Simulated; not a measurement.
# CaCd2As2: one candidate structure, part 2 of 3

Where does CaCd2As2 go from the start given, BaCu2O2 type (I4_1/amd, No. 141)?

DFT PBEsol, scalar-relativistic, plane waves, PAW. Earlier steps stand in the parts before.

## 4. The relaxation

File input.yaml:

```yaml
crystal:
  lattice:
    - [-2.8081008488, 2.8081008488, 7.4048101751]
    - [2.8081008488, -2.8081008488, 7.4048101751]
    - [2.8081008488, 2.8081008488, -7.4048101751]
  atoms:
    - { symbol: Ca, position: [0.75, 0.25, 0.5] }
    - { symbol: Ca, position: [0.0, 0.0, 0.0] }
    - { symbol: Cd, position: [0.1985975401, 0.1985975401, 0.0] }
    - { symbol: Cd, position: [0.9485975401, 0.4485975401, 0.5] }
    - { symbol: Cd, position: [0.5514024599, 0.0514024599, 0.5] }
    - { symbol: Cd, position: [0.8014024599, 0.8014024599, 0.0] }
    - { symbol: As, position: [0.375, 0.625, 0.75] }
    - { symbol: As, position: [0.375, 0.125, 0.75] }
    - { symbol: As, position: [0.875, 0.625, 0.25] }
    - { symbol: As, position: [0.375, 0.625, 0.25] }
basis:
  ecutwfc: 420
kpoints:
  mp_grid: { grid: [10, 10, 10] }
hamiltonian:
  xc: pbesol
scf:
  occupations: { method: gaussian, width: 0.1 }
output:
  forces: true
  stress: true
  eigenvalues: true
  write_density: true
  write_potential: true
  elf: true
  volumetric_format: npy
relax:
  adjacent_minimum: "off"
  f_tol: 0.01
  max_steps: 80
  cell: { stress_tol: 0.05 }
```

Run with:

```sh
$ dft run input.yaml --threads 1 --pin off --max-ram 2560MiB --backend cpu --events-out ev --progress --plain --runs-dir out
```

Log:

```text
Warning: RAYON_NUM_THREADS=1 ignored (pool sized by the plan → 1); use --threads N
[... 8 set-up lines as earlier in the session ...]
Crystal: 10 atoms, lattice volume = 233.560 Å³
Basis set: ecut = 420 eV, 4529 PW (Γ), exchange–correlation on 120×120×120 points (8 copies of the dense FFT grid, shifted against one another)
Bands: 96, of which v1, the nominal top of the filled ones, is band 80 counted from 1 (79 counted from 0)
[... 1 set-up line as earlier in the session ...]
Space group: I41/amd (ITA 141), of the structure as read, at distance tolerance 6.2e-5 Å
k-points: 102 of 1000
[... 13 set-up lines as earlier in the session ...]
SCF iter   1: F=—  HF=-55574.775102 eV  |F-HF|=—  |Δ(HF+E_count)|=         —  Δρ=4.19e-3  dr2=4.56e-2  ethr=1.77e-3  ⟨swp⟩=6.5  Hψ=35935  notcnv=0  defer=78
preconditioner: auto → Kerker (q_TF=auto, 2.562 Å⁻¹)  [metal: Δε(μ)=0.013 eV  Ē_g=11.661 eV  σ=0.100 eV  W_gap=0.07  n_scr=78 (ndim 8)  ℏωp=22.3 eV  f_vac=0.003  D(μ)=5.47/eV (n_scr^D=32)]
SCF iter   2: F=—  HF=-55574.766283 eV  |F-HF|=—  |Δ(HF+E_count)|=   8.82e-3  Δρ=1.76e-3  dr2=6.94e-3  ethr=2.85e-5  ⟨swp⟩=2.0  Hψ=14387  notcnv=0  defer=136
SCF iter   3: F=—  HF=-55574.764576 eV  |F-HF|=—  |Δ(HF+E_count)|=   1.71e-3  Δρ=6.74e-4  dr2=1.04e-3  ethr=4.34e-6  ⟨swp⟩=2.0  Hψ=13218  notcnv=0  defer=136
SCF iter   4: F=—  HF=-55574.764450 eV  |F-HF|=—  |Δ(HF+E_count)|=   1.25e-4  Δρ=1.71e-4  dr2=9.81e-5  ethr=6.52e-7  ⟨swp⟩=2.0  Hψ=15429  notcnv=0  defer=136
SCF iter   5: F=—  HF=-55574.764403 eV  |F-HF|=—  |Δ(HF+E_count)|=   4.74e-5  Δρ=7.07e-5  dr2=1.33e-5  ethr=6.13e-8  ⟨swp⟩=2.0  Hψ=15228  notcnv=0  defer=136
SCF iter   6: F=—  HF=-55574.764402 eV  |F-HF|=—  |Δ(HF+E_count)|=   5.26e-7  Δρ=2.86e-5  dr2=2.87e-6  ethr=8.30e-9  ⟨swp⟩=2.0  Hψ=15178  notcnv=0  defer=136
SCF iter   7: F=—  HF=-55574.764402 eV  |F-HF|=—  |Δ(HF+E_count)|=   3.80e-8  Δρ=1.01e-5  dr2=5.04e-7  ethr=1.80e-9  ⟨swp⟩=2.0  Hψ=12571  notcnv=0  defer=136
SCF iter   8: F=-55574.764402 eV  HF=-55574.764402 eV  |F-HF|=6.01e-8  |Δ(HF+E_count)|=   7.47e-8  Δρ=3.94e-6  dr2=9.80e-8  ethr=6.25e-11  ⟨swp⟩=12.3  Hψ=66853  notcnv=0
SCF 1 converged in 8 iterations: F = -55574.764402 eV  dr2 = 9.80e-8
relax step   1: F+E_penalty+E_count = -55574.76440205 eV  Δ(F+E_penalty+E_count) = +0.000e0 eV  max|allowed force component| = 7.285e-3 eV/Å  Δτ_max = 0.0000 Å  P = -0.382 GPa  Ω = 233.560 Å³  (8 SCF iters, dr2 threshold 1.00e-7 eV, accepted)
Crystal: 10 atoms, lattice volume = 230.948 Å³
Basis set: ecut = 420 eV, 4513 PW (Γ), exchange–correlation on 120×120×120 points (8 copies of the dense FFT grid, shifted against one another)
Initial density: handed on by an earlier stage of this run
Initial wavefunctions: those handed on with the density
iter 1 solved again at ethr=4.19e-6 eV; its pass at ethr=3.10e-3 eV (dr2=6.71e-3 eV) is discarded
SCF iter   1: F=—  HF=-55574.782530 eV  |F-HF|=—  |Δ(HF+E_count)|=         —  Δρ=1.08e-3  dr2=6.83e-3  ethr=4.19e-6  ⟨swp⟩=2.0  Hψ=43137  notcnv=0
preconditioner: auto → Kerker (q_TF=auto, 2.566 Å⁻¹)  [metal: Δε(μ)=0.008 eV  Ē_g=11.714 eV  σ=0.100 eV  W_gap=0.04  n_scr=78 (ndim 8)  ℏωp=22.4 eV  f_vac=0.002  D(μ)=6.11/eV (n_scr^D=32)]
SCF iter   2: F=—  HF=-55574.781392 eV  |F-HF|=—  |Δ(HF+E_count)|=   1.14e-3  Δρ=6.68e-4  dr2=2.57e-3  ethr=4.19e-6  ⟨swp⟩=1.1  Hψ=9809  notcnv=0
SCF iter   3: F=—  HF=-55574.780692 eV  |F-HF|=—  |Δ(HF+E_count)|=   7.01e-4  Δρ=1.77e-4  dr2=1.42e-4  ethr=1.61e-6  ⟨swp⟩=2.1  Hψ=13091  notcnv=0
SCF iter   4: F=—  HF=-55574.780593 eV  |F-HF|=—  |Δ(HF+E_count)|=   9.83e-5  Δρ=8.61e-5  dr2=2.86e-5  ethr=8.90e-8  ⟨swp⟩=2.0  Hψ=16128  notcnv=0
SCF iter   5: F=—  HF=-55574.780583 eV  |F-HF|=—  |Δ(HF+E_count)|=   1.06e-5  Δρ=3.40e-5  dr2=4.23e-6  ethr=1.79e-8  ⟨swp⟩=2.0  Hψ=16132  notcnv=0
SCF iter   6: F=-55574.780583 eV  HF=-55574.780583 eV  |F-HF|=1.44e-7  |Δ(HF+E_count)|=   2.52e-7  Δρ=1.32e-5  dr2=6.08e-7  ethr=6.25e-10  ⟨swp⟩=10.0  Hψ=69019  notcnv=0
SCF 2 converged in 6 iterations: F = -55574.780583 eV  dr2 = 6.08e-7
relax step   2: F+E_penalty+E_count = -55574.78058269 eV  Δ(F+E_penalty+E_count) = -1.618e-2 eV  max|allowed force component| = 1.130e-1 eV/Å  Δτ_max = 0.0012 Å  P = +0.222 GPa  Ω = 230.948 Å³  energy of the carried Pulay correction = +3.857e-4 eV  (6 SCF iters, dr2 threshold 1.00e-6 eV, accepted)
Crystal: 10 atoms, lattice volume = 232.197 Å³
iter 1 solved again at ethr=5.31e-7 eV; its pass at ethr=3.10e-3 eV (dr2=8.50e-4 eV) is discarded
SCF iter   1: F=—  HF=-55574.787206 eV  |F-HF|=—  |Δ(HF+E_count)|=         —  Δρ=8.31e-4  dr2=6.65e-4  ethr=5.31e-7  ⟨swp⟩=3.0  Hψ=42969  notcnv=0
preconditioner: auto → Kerker (q_TF=auto, 2.564 Å⁻¹)  [metal: Δε(μ)=0.006 eV  Ē_g=11.707 eV  σ=0.100 eV  W_gap=0.04  n_scr=78 (ndim 8)  ℏωp=22.3 eV  f_vac=0.003  D(μ)=6.13/eV (n_scr^D=32)]
SCF iter   2: F=—  HF=-55574.787118 eV  |F-HF|=—  |Δ(HF+E_count)|=   8.82e-5  Δρ=4.47e-4  dr2=2.25e-4  ethr=4.16e-7  ⟨swp⟩=1.0  Hψ=9792  notcnv=0
SCF iter   3: F=—  HF=-55574.787116 eV  |F-HF|=—  |Δ(HF+E_count)|=   2.15e-6  Δρ=7.76e-5  dr2=1.80e-5  ethr=1.41e-7  ⟨swp⟩=2.7  Hψ=17779  notcnv=0
SCF iter   4: F=—  HF=-55574.787114 eV  |F-HF|=—  |Δ(HF+E_count)|=   1.59e-6  Δρ=3.19e-5  dr2=2.29e-6  ethr=1.13e-8  ⟨swp⟩=2.0  Hψ=13120  notcnv=0
SCF iter   5: F=-55574.787114 eV  HF=-55574.787114 eV  |F-HF|=1.43e-7  |Δ(HF+E_count)|=   2.92e-7  Δρ=1.05e-5  dr2=4.80e-7  ethr=4.99e-10  ⟨swp⟩=9.2  Hψ=70375  notcnv=0
SCF 3 converged in 5 iterations: F = -55574.787114 eV  dr2 = 4.80e-7
  Residual-converged pass: ⟨swp⟩=1.0  Hψ=10202  notcnv=0  max |occ|·‖R‖ = 7.1e-9 eV (tolerance 1.0e-8 eV)  dr2=4.80e-7  dr2_onsite=3.29e-8  max |Δocc| = 3.6e-11
relax step   3: F+E_penalty+E_count = -55574.78711352 eV  Δ(F+E_penalty+E_count) = -6.531e-3 eV  max|allowed force component| = 3.248e-3 eV/Å  Δτ_max = 0.0307 Å  P = -0.121 GPa  Ω = 232.197 Å³  energy of the carried Pulay correction = +1.963e-4 eV  (5 SCF iters, dr2 threshold 7.98e-7 eV, accepted)
[... 10 lines left out ...]
relax step   4: F+E_penalty+E_count = -55574.78742294 eV  Δ(F+E_penalty+E_count) = -3.094e-4 eV  max|allowed force component| = 1.094e-3 eV/Å  Δτ_max = 0.0007 Å  P = +0.002 GPa  Ω = 231.631 Å³  energy of the carried Pulay correction = +2.816e-4 eV  (6 SCF iters, dr2 threshold 5.80e-8 eV, accepted)
Initial wavefunctions: pseudopotential atomic-orbital guess (no wavefunctions were taken with the density)
iter 1 solved again at ethr=2.06e-6 eV; its pass at ethr=3.10e-3 eV (dr2=3.30e-3 eV) is discarded
SCF iter   1: F=—  HF=-55574.786994 eV  |F-HF|=—  |Δ(HF+E_count)|=         —  Δρ=2.50e-5  dr2=2.35e-7  ethr=2.06e-6  ⟨swp⟩=2.1  Hψ=52586  notcnv=0
eigensolver tolerance schedule: the retry pair's looser diagonalisation over-reported the residual by 14058.58 of it (diagonalisation noise at an unbounded share of the residual, at the tolerance the schedule requests for it); recorded, not acted on — ethr = c·dr2/N_el stays at c = 1.0e-1
preconditioner: auto → Kerker (q_TF=auto, 2.565 Å⁻¹)  [metal: Δε(μ)=0.007 eV  Ē_g=11.711 eV  σ=0.100 eV  W_gap=0.04  n_scr=78 (ndim 8)  ℏωp=22.4 eV  f_vac=0.002  D(μ)=6.14/eV (n_scr^D=32)]
SCF iter   2: F=—  HF=-55574.787137 eV  |F-HF|=—  |Δ(HF+E_count)|=   1.43e-4  Δρ=1.31e-5  dr2=7.37e-8  ethr=1.47e-10  ⟨swp⟩=3.1  Hψ=25907  notcnv=0
SCF iter   3: F=—  HF=-55574.787138 eV  |F-HF|=—  |Δ(HF+E_count)|=   1.37e-7  Δρ=2.32e-6  dr2=8.38e-9  ethr=4.60e-11  ⟨swp⟩=2.2  Hψ=14288  notcnv=0
SCF iter   4: F=—  HF=-55574.787138 eV  |F-HF|=—  |Δ(HF+E_count)|=   2.11e-9  Δρ=6.79e-7  dr2=2.58e-9  ethr=5.24e-12  ⟨swp⟩=2.0  Hψ=16083  notcnv=0
SCF iter   5: F=—  HF=-55574.787138 eV  |F-HF|=—  |Δ(HF+E_count)|=  1.46e-10  Δρ=3.33e-7  dr2=6.30e-10  ethr=1.61e-12  ⟨swp⟩=2.5  Hψ=14439  notcnv=0
SCF iter   6: F=-55574.787138 eV  HF=-55574.787138 eV  |F-HF|=1.46e-11  |Δ(HF+E_count)|=  4.37e-11  Δρ=9.42e-8  dr2=3.42e-11  ethr=1.00e-12  ⟨swp⟩=4.3  Hψ=41166  notcnv=0
SCF 5 converged in 6 iterations: F = -55574.787138 eV  dr2 = 3.42e-11
relax step   5: F+E_penalty+E_count = -55574.78713752 eV  Δ(F+E_penalty+E_count) = +2.854e-4 eV  max|allowed force component| = 1.088e-3 eV/Å  Δτ_max = 0.0000 Å  P = +0.003 GPa  Ω = 231.631 Å³  stress off target by 7.62e-3 GPa  SCF on the basis re-selected at this cell (its energy is not comparable with the rows above)  (6 SCF iters)
basis re-selected at this cell: Δ(F+E_penalty+E_count) = +2.854e-4 eV, ΔP = +0.000 GPa vs the last step (what re-selecting the basis moved, of the pressure what is left beyond the Pulay correction that the steps carried, after the strain that the cell walked since its last selection, with what the two solves' SCF thresholds leave and, on support functions, any second-order correction that the steps lacked; it is no measure of the basis error at this ecutwfc). This SCF's stress stands 7.62e-3 GPa from its target on what of the cell is left free (relax.cell.stress_tol is 5.00e-2 GPa) and its largest allowed force component is 1.09e-3 eV/Å (relax.f_tol is 1.00e-2 eV/Å): within both
SCF converged after 6 iterations
Free energy (F): -55574.787138 eV
Harris-Foulkes:  -55574.787138 eV  (|F-HF|=1.46e-11)
Internal energy: -55574.756452 eV  (E = F + TS)
E sigma→0 (E₀):  -55574.771795 eV
Entropy (-TS):   -0.030686 eV (-3.069 meV/atom)
Fermi energy:    10.964237 eV
--- Per-component energies (eV) ---
  E_band       = -2957.872283
  E_kinetic    = 2987.546485
  E_local      = -21147.841072  (includes V_loc(G=0)·N_el)
  E_nonlocal   = -2405.485174
  E_hartree    = 10251.270846
  E_xc         = -1288.973832
  E_vxc        = -1542.545156  (∫ρ·V_xc dr)
  E_paw        = -24892.887858  (= ΣΔE_a)
  E_vpaw       = -1352.088810  (= ΣTr[D̂ρ^β])
  E_aug_tail   = 0.000063  (compensation charges beyond the density's cutoff)
  E_ewald      = -19083.857053
  E_core_change = 5.471142  (= ΣΔE_core)
  E_smearing   = -0.030686  (= −TS)
  E_closure    = 0.000000  (closes the sum)
  Σ components = -55574.787138   (vs F -55574.787138, Δ=0.00e0)
--- Forces (eV/Å), atoms counted from 1 ---
  atom   1  Ca     0.00000000    -0.00000000     0.00000000
  atom   2  Ca     0.00000000     0.00000000     0.00000000
  atom   3  Cd     0.00000000    -0.00000000     0.00108780
  atom   4  Cd     0.00000000     0.00000000     0.00108780
  atom   5  Cd     0.00000000     0.00000000    -0.00108780
  atom   6  Cd    -0.00000000     0.00000000    -0.00108780
  atom   7  As     0.00000000     0.00000000     0.00000000
  atom   8  As     0.00000000    -0.00000000    -0.00000000
  atom   9  As     0.00000000    -0.00000000     0.00000000
  atom  10  As     0.00000000    -0.00000000     0.00000000
  max |Σ_I F_I| component: 1.13e-17 eV/Å
--- Stress (GPa, compression-positive) ---
        0.000030       0.000000      -0.000000
        0.000000       0.000030       0.000000
        0.000000       0.000000       0.007621
  P = ⅓ Tr σ = 0.0026 GPa (0.026 kbar)
--- Band table (eV; the first three rows and the last of 102) ---
  k-point 0: bands = ["-91.8183", "-91.8183", "-91.8182", "-91.8182", "-52.9752", "-52.9752", "-52.9730", "-52.9730", "-52.9059", "-52.9059", "-52.9047", "-52.9046", "-52.8210", "-52.8210", "-52.8207", "-52.8207", "-30.2097", "-30.2086", "-24.7375", "-24.7374", "-24.7055", "-24.7055", "-24.6918", "-24.6918", "-24.6839", "-24.6839", "-24.6766", "-24.6766", "-24.6592", "-24.6592", "-24.6528", "-24.6528", "-24.6515", "-24.6510", "-24.6498", "-24.6495", "-24.6460", "-24.6460", "-11.3826", "-11.3826", "-11.3809", "-11.3809", "-11.3697", "-11.3521", "-1.1965", "-0.6857", "1.7183", "1.7183", "1.9176", "1.9208", "2.0143", "2.0143", "2.0153", "2.0278", "2.0360", "2.1709", "2.1709", "2.1936", "2.1965", "2.2040", "2.2046", "2.2523", "2.2523", "2.3108", "2.3299", "2.4381", "2.8854", "2.8854", "5.3532", "5.7992", "6.5562", "7.1785", "7.3522", "7.4798", "7.4798", "9.3916", "10.5934", "11.0596", "11.0596", "11.3697", "11.5236", "11.5236", "11.6625", "11.6836", "11.8215", "12.6043", "13.6655", "13.7495", "13.7495", "13.9788", "13.9788", "14.4342", "14.4342", "14.6879", "15.1627", "15.4876"]
  k-point 1: bands = ["-91.8183", "-91.8183", "-91.8182", "-91.8182", "-52.9752", "-52.9751", "-52.9730", "-52.9730", "-52.9059", "-52.9059", "-52.9047", "-52.9047", "-52.8210", "-52.8210", "-52.8208", "-52.8207", "-30.2096", "-30.2085", "-24.7358", "-24.7357", "-24.7049", "-24.7049", "-24.6913", "-24.6912", "-24.6844", "-24.6844", "-24.6774", "-24.6774", "-24.6606", "-24.6606", "-24.6528", "-24.6528", "-24.6514", "-24.6510", "-24.6499", "-24.6496", "-24.6463", "-24.6463", "-11.3836", "-11.3835", "-11.3830", "-11.3821", "-11.3680", "-11.3522", "-1.1345", "-0.6470", "1.6023", "1.6150", "1.9098", "1.9258", "1.9844", "2.0005", "2.0352", "2.0391", "2.0581", "2.1369", "2.1805", "2.1946", "2.2250", "2.2296", "2.2338", "2.2390", "2.2505", "2.3161", "2.3212", "2.4394", "2.7930", "2.8332", "5.4611", "6.0738", "6.5637", "6.7959", "6.8231", "8.2437", "8.2457", "9.3143", "10.0631", "10.5454", "10.8079", "10.8799", "11.4400", "11.6513", "11.8181", "11.8809", "12.0979", "12.8265", "13.5171", "13.6115", "13.8868", "14.3797", "14.4549", "14.4637", "14.5145", "14.9662", "15.3813", "15.7098"]
  k-point 2: bands = ["-91.8183", "-91.8183", "-91.8182", "-91.8182", "-52.9750", "-52.9750", "-52.9732", "-52.9732", "-52.9058", "-52.9058", "-52.9048", "-52.9047", "-52.8210", "-52.8209", "-52.8208", "-52.8207", "-30.2093", "-30.2084", "-24.7307", "-24.7306", "-24.7034", "-24.7034", "-24.6896", "-24.6896", "-24.6859", "-24.6859", "-24.6800", "-24.6799", "-24.6644", "-24.6644", "-24.6526", "-24.6526", "-24.6511", "-24.6507", "-24.6501", "-24.6498", "-24.6469", "-24.6469", "-11.3869", "-11.3862", "-11.3861", "-11.3850", "-11.3647", "-11.3526", "-0.9553", "-0.5335", "1.2916", "1.3376", "1.9044", "1.9070", "2.0033", "2.0088", "2.0444", "2.0491", "2.1081", "2.1135", "2.1863", "2.1888", "2.2224", "2.2336", "2.2502", "2.2657", "2.2800", "2.2949", "2.3259", "2.4491", "2.6272", "2.7409", "5.7572", "6.0184", "6.4142", "6.7465", "7.5240", "8.9697", "8.9861", "9.1758", "9.2119", "9.8539", "10.3744", "10.5581", "11.4309", "11.7158", "11.8878", "12.2555", "12.2868", "13.2022", "13.2140", "13.4814", "14.2734", "14.3407", "14.5422", "14.8814", "14.9086", "14.9745", "15.3137", "15.3706"]
  k-point 101: bands = ["-91.8183", "-91.8183", "-91.8182", "-91.8182", "-52.9752", "-52.9752", "-52.9730", "-52.9730", "-52.9059", "-52.9059", "-52.9047", "-52.9047", "-52.8210", "-52.8210", "-52.8207", "-52.8207", "-30.2091", "-30.2091", "-24.7375", "-24.7375", "-24.7055", "-24.7055", "-24.6918", "-24.6918", "-24.6839", "-24.6839", "-24.6766", "-24.6766", "-24.6592", "-24.6592", "-24.6528", "-24.6528", "-24.6513", "-24.6513", "-24.6496", "-24.6496", "-24.6460", "-24.6460", "-11.3840", "-11.3840", "-11.3795", "-11.3795", "-11.3610", "-11.3610", "-0.9497", "-0.9497", "1.6740", "1.6740", "1.9703", "1.9703", "2.0102", "2.0102", "2.0336", "2.0336", "2.0753", "2.0753", "2.1939", "2.1939", "2.2270", "2.2270", "2.2915", "2.2915", "2.2925", "2.2925", "2.2963", "2.2963", "2.7934", "2.7934", "5.7607", "5.7607", "6.7698", "6.7698", "7.7110", "7.7110", "8.5077", "8.5077", "10.2887", "10.2887", "10.2889", "10.2889", "10.9020", "10.9020", "11.5819", "11.5819", "13.5549", "13.5549", "13.6073", "13.6073", "14.5033", "14.5033", "14.8522", "14.8522", "14.9704", "14.9704", "15.4487", "15.4487"]
--- Relaxed structure (4 steps of the walk, 4 accepted, 1 SCFs on fresh bases) ---
  F+E_penalty+E_count = -55574.78713752 eV   max|allowed force component| = 1.088e-3 eV/Å   (the final SCF, on the basis selected at the relaxed cell)
  cell:  # Å, volume = 231.6309 Å³
    - [-2.776510496468355, 2.776510496468355, 7.511694246492702]
    - [2.776510496468355, -2.776510496468355, 7.511694246492702]
    - [2.776510496468355, 2.776510496468355, -7.511694246492702]
  atoms:
    - { symbol: Ca, position: [0.75, 0.25000000000000006, 0.5] }
    - { symbol: Ca, position: [-2.489116735798638e-20, -2.4891167357986748e-20, -2.955039782446109e-35] }
    - { symbol: Cd, position: [0.1965545500754449, 0.1965545500754449, 1.8718176586898018e-34] }
    - { symbol: Cd, position: [0.9465545500754449, 0.44655455007544487, 0.5] }
    - { symbol: Cd, position: [0.5534454499245551, 0.053445449924555105, 0.5] }
    - { symbol: Cd, position: [0.8034454499245551, 0.8034454499245551, 2.690392167939112e-35] }
    - { symbol: As, position: [0.375, 0.625, 0.75] }
    - { symbol: As, position: [0.37499999999999994, 0.125, 0.75] }
    - { symbol: As, position: [0.875, 0.625, 0.25000000000000006] }
    - { symbol: As, position: [0.375, 0.625, 0.25000000000000006] }
```

Wall time 15 min (1 thread of Intel Xeon at 2.70GHz, shared host); peak memory 1.7 GiB.

Relaxation path:

| step | energy from step 1 (eV/cell) | largest force component (eV/Å) | pressure (GPa) | volume (Å³) |
| --- | --- | --- | --- | --- |
| 1 | 0.0000 | 0.0073 | -0.38 | 233.56 |
| 2 | -0.0162 | 0.1130 | 0.22 | 230.95 |
| 3 | -0.0227 | 0.0032 | -0.12 | 232.20 |
| 4 | -0.0230 | 0.0011 | 0.00 | 231.63 |
| 5 | -0.0227 | 0.0011 | 0.00 | 231.63 |

Step 1 is the start. Step 5 repeats the geometry before it on a plane-wave basis chosen anew for that cell, so its energy need not be comparable with the rows above.

Lengths and angles in the start's conventional setting:

|  | before | after | change |
| --- | --- | --- | --- |
| a (Å) | 5.616 | 5.553 | -1.1 % |
| b (Å) | 5.616 | 5.553 | -1.1 % |
| c (Å) | 14.810 | 15.023 | +1.4 % |
| volume (Å³/atom) | 23.36 | 23.16 | -0.8 % |
| shortest distance (Å) | 2.808 | 2.777 | -1.1 % |
| space group (0.01 Å) | I4_1/amd | I4_1/amd | same |

The run keeps the 16 symmetry operations of the start, so it could not have lowered the symmetry.

Axes a, b and c in the maps are those of this run's conventional cell (a, b, c = 5.553, 5.553, 15.023 Å).

Density in a lattice plane of the grid's cell (edges 5.55 and 15.02 Å, at 0.000 of the third edge), which holds Ca and Cd and As.

Ten even steps from ' ' (0.03 e/Å³) to '@' (25.62 e/Å³):
```
      ..@@..    
        ..      
..              
@@..          ..
        ::      
                
                
        ..      
      ..@@..    
                
                
    ++      ++  
    ++      ++  
                
                
@@..          ..
..              
                
                
::              
```
Columns run along the first of these edges and rows up along the second, over one cell in 8 and 20 even steps from the bottom left corner. Atoms in the plane (fractional): Ca at (0.50, 0.75), Ca at (0.00, 0.00), Cd at (0.00, 0.20), Cd at (0.50, 0.95), Cd at (0.50, 0.55), Cd at (0.00, 0.80), As at (0.75, 0.38), As at (0.25, 0.38).

ELF in the same plane.

Ten even steps from ' ' (0.03) to '@' (0.90):
```
%%--::==@@==::--
..::--::==::--::
==::--::..::--::
@@==::--%%--::==
--::  @@%%%%  ::
::::  --%%--  ::
--::..........::
==--..::==::..--
......==@@==....
    ..::--::..  
..++##++::++##++
==**--**--**--**
--**--**==**--**
::++##++..++##++
--::..      ..::
@@==..........==
==::..--==--..::
......::--::....
%%--  ::::::  --
%%%%  ::--::  %%
```
Columns run along the first of these edges and rows up along the second, over one cell in 8 and 20 even steps from the bottom left corner. Atoms in the plane (fractional): Ca at (0.50, 0.75), Ca at (0.00, 0.00), Cd at (0.00, 0.20), Cd at (0.50, 0.95), Cd at (0.50, 0.55), Cd at (0.00, 0.80), As at (0.75, 0.38), As at (0.25, 0.38).

Both are smooth fields of the valence electrons: close to the nuclei they are not physical.

Outside the cores ELF peaks at 0.69 in the shell around As, 0.9 Å from As.

(Continued in part 3 of 3.)
